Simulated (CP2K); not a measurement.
# AM1 run of C2ClF5 (SMILES FC(F)(F)C(F)(F)Cl)

What is the vertical ionisation energy of C2ClF5 at AM1? 

The results are computed with CP2K 2026.2.

5 further runs of the same task are left out: 2 that didn't finish, 3 set aside as unsound or not needed.

## Step 1: Starting point

C2ClF5: 8 atoms, total charge 0, spin state singlet. As SMILES, `FC(F)(F)C(F)(F)Cl`. Geometry: relaxed at GFN2-xTB.

Bond lengths: F1–C2 1.328 Å, C2–F3 1.329 Å, C2–F4 1.328 Å, C2–C5 1.555 Å, C5–F6 1.336 Å, C5–F7 1.336 Å, C5–Cl8 1.774 Å. Some angles: F1–C2–F3 108.2°, F1–C2–F4 108.1°, F1–C2–C5 110.7°, F3–C2–F4 108.1°, F3–C2–C5 110.7°, F4–C2–C5 111.0°, C2–C5–F6 109.6°, C2–C5–F7 109.7°, C2–C5–Cl8 109.8°, F6–C5–F7 107.2°.

## Step 2: The energy at AM1

molecule.pdb

```
HETATM    1 F    MOL A   1       0.470  -1.647  -0.370  1.00  0.00           F
HETATM    2 C    MOL A   1       0.004  -0.437  -0.658  1.00  0.00           C
HETATM    3 F    MOL A   1      -1.243  -0.566  -1.098  1.00  0.00           F
HETATM    4 F    MOL A   1       0.739   0.065  -1.644  1.00  0.00           F
HETATM    5 C    MOL A   1       0.051   0.482   0.596  1.00  0.00           C
HETATM    6 F    MOL A   1      -0.400   1.699   0.278  1.00  0.00           F
HETATM    7 F    MOL A   1       1.316   0.623   1.003  1.00  0.00           F
HETATM    8 Cl   MOL A   1      -0.937  -0.219   1.892  1.00  0.00          CL
END
```

gas.inp

```
&GLOBAL
  PROJECT_NAME gas
  RUN_TYPE ENERGY
  PRINT_LEVEL MEDIUM
&END

&FORCE_EVAL
  METHOD Quickstep
  &DFT
    ! Quickstep
    &QS
      METHOD AM1
      EPS_DEFAULT 1.0E-10
      &SE
        &COULOMB
          CUTOFF [angstrom] 50
          RC_RANGE [angstrom] 0
        &END
        &EXCHANGE
          CUTOFF [angstrom] 50
          RC_RANGE [angstrom] 0
        &END
      &END
    &END
    &POISSON
      PERIODIC NONE
      POISSON_SOLVER ANALYTIC
    &END
    &SCF
      SCF_GUESS ATOMIC
      EPS_SCF 1.0E-06
      MAX_SCF 150
      ADDED_MOS 2
      &DIAGONALIZATION
        ALGORITHM STANDARD
      &END
      &MIXING
        METHOD DIRECT_P_MIXING
        ALPHA 0.4
      &END
    &END
    ! extra output
    &PRINT
      &MOMENTS
        PERIODIC F
        REFERENCE COM
        MAX_MOMENT 1
      &END
      &MO ON
        ENERGIES T
        OCCUPATION_NUMBERS T
        NDIGITS 6
        &EACH
          QS_SCF 0
        &END
        ADD_LAST NUMERIC
      &END
      &HIRSHFELD OFF
      &END
    &END
  &END
  ! structure
  &SUBSYS
    &CELL
      ABC 12.6 13.3 13.5
      PERIODIC NONE
    &END
    &TOPOLOGY
      COORD_FILE_NAME molecule.pdb
      COORD_FILE_FORMAT PDB
      CONN_FILE_FORMAT OFF
      &CENTER_COORDINATES
      &END
    &END
  &END
&END
```

Launch:

```sh
OMP_NUM_THREADS=1 cp2k.psmp gas.inp > gas.out
```

What it wrote (excerpt; [...] marks lines left out):

```text
CP2K| version string:                                       CP2K version 2026.2
[...]
 GLOBAL| Method name                                                        CP2K
[...]
 GLOBAL| Run type                                                         ENERGY
[...]
                             - Atoms:                                          8
[...]
                             - Spherical basis functions:                     32
[...]
 Number of electrons:                                                         50
[...]
     1 P_Mix/Diag. 0.40E+00    0.0     0.53106127      -104.6543945186 -1.05E+02
[...]
    17 DIIS/Diag.  0.59E-07    0.0     0.00000010      -112.3100569463 -5.37E-12
  *** SCF run converged in    17 steps ***
  Core-core repulsion energy [eV]:                           6221.52881682377028
  Core Hamiltonian energy [eV]:                             -5091.05600705454708
  Two-electron integral energy [eV]:                        -8373.16976057406828
  Electronic energy [eV]:                                   -9277.64088734158031
  Total energy [eV]:                                        -3056.11207051781093
  Atomic reference energy [eV]:                              3045.45678097588143
  Heat of formation [kcal/mol]:                              -245.71683361249521
[...]
 SE_DIPOLE| Moment [Debye]          0.12450642       0.03896561      -0.24492036
 SE_DIPOLE| Derivative [a.u.]       0.00000000       0.00000000       0.00000000
 ENERGY| Total FORCE_EVAL ( QS ) energy [hartree]           -112.310056946312670
[...]
```

It took 0.42 s on 1 thread of Arm Neoverse N1, shared host; peak memory 0.14 GiB.

## Step 3: The doublet cation, same level

molecule.pdb is that of step 2.

mol.inp

```
&GLOBAL
  PROJECT_NAME mol
  RUN_TYPE ENERGY
  PRINT_LEVEL MEDIUM
&END

&FORCE_EVAL
  METHOD Quickstep
  &DFT
    CHARGE 1
    MULTIPLICITY 2
    SPIN_POLARIZED T
    &QS
      METHOD AM1
      EPS_DEFAULT 1.0E-10
      &SE
        &COULOMB
          CUTOFF [angstrom] 50
          RC_RANGE [angstrom] 0
        &END
        &EXCHANGE
          CUTOFF [angstrom] 50
          RC_RANGE [angstrom] 0
        &END
      &END
    &END
    &POISSON
      PERIODIC NONE
      POISSON_SOLVER ANALYTIC
    &END
    &SCF
      SCF_GUESS ATOMIC
      EPS_SCF 1.0E-06
      MAX_SCF 30
      &OT ON
        MINIMIZER CG
        PRECONDITIONER FULL_ALL
      &END
      &OUTER_SCF
        EPS_SCF 1.0E-06
        MAX_SCF 8
      &END
    &END
    &PRINT
      &MOMENTS
        PERIODIC F
        REFERENCE COM
        MAX_MOMENT 1
      &END
      &MO_CUBES
        NLUMO 1
        NHOMO -1
        WRITE_CUBE F
      &END
      &HIRSHFELD OFF
      &END
    &END
  &END
  &SUBSYS
    &CELL
      ABC [angstrom] 12.6 13.3 13.5
      PERIODIC NONE
    &END
    &TOPOLOGY
      COORD_FILE_NAME molecule.pdb
      COORD_FILE_FORMAT PDB
      CONN_FILE_FORMAT OFF
      &CENTER_COORDINATES
      &END
    &END
  &END
&END
```

Launch:

```sh
OMP_NUM_THREADS=1 cp2k.psmp -i mol.inp > mol.out 2>&1
```

What it wrote (excerpt; [...] marks lines left out):

```text
CP2K| version string:                                       CP2K version 2026.2
[...]
 GLOBAL| Method name                                                        CP2K
[...]
 GLOBAL| Run type                                                         ENERGY
[...]
                             - Atoms:                                          8
[...]
                             - Spherical basis functions:                     32
[...]
 Number of electrons:                                                         25
[...]
     1 OT CG       0.15E+00    0.0     0.14129840      -105.0324445756 -1.05E+02
[...]
    22 OT CG       0.12E+01    0.0     0.00000071      -111.8525483023 -1.09E-09
  *** SCF run converged in    22 steps ***
  Core-core repulsion energy [eV]:                           6221.52881682377028
  Core Hamiltonian energy [eV]:                             -5002.33249404070284
  Two-electron integral energy [eV]:                        -8525.71789994222127
  Electronic energy [eV]:                                   -9265.19144401181438
  Total energy [eV]:                                        -3043.66262718804410
  Atomic reference energy [eV]:                              3045.45678097588143
  Heat of formation [kcal/mol]:                                41.37417252027576
[...]
 SE_DIPOLE| Moment [Debye]          1.19043325       0.13933368      -2.61774060
 SE_DIPOLE| Derivative [a.u.]       0.00000000       0.00000000       0.00000000
 *** WARNING in qs_scf_post_se.F:140 :: Printing of MO cube files not ***
 *** implemented for Semi-Empirical method.                           ***
 ENERGY| Total FORCE_EVAL ( QS ) energy [hartree]           -111.852548302305678
[...]
```

Run time: 1.9 s. Hardware: 1 thread of Arm Neoverse N1, shared host; peak memory 0.14 GiB.

## Step 4: Outcome

Level: AM1.

| quantity | value |
| --- | --- |
| singlet C2ClF5: total energy | -112.31006 Eh |
| singlet C2ClF5: dipole moment | 0.28 D |
| singlet C2ClF5: HOMO energy | -12.70 eV |
| singlet C2ClF5: LUMO energy | -0.90 eV |
| singlet C2ClF5: HOMO–LUMO gap | 11.81 eV |
| singlet C2ClF5: heat of formation | -245.7 kcal/mol |
| doublet cation: total energy | -111.85255 Eh |
| doublet cation: heat of formation | 41.4 kcal/mol |
| vertical ionisation energy (to the doublet cation) | 12.449 eV |

**Reading.** Removing an electron at fixed nuclei costs 12.45 eV (287 kcal/mol).
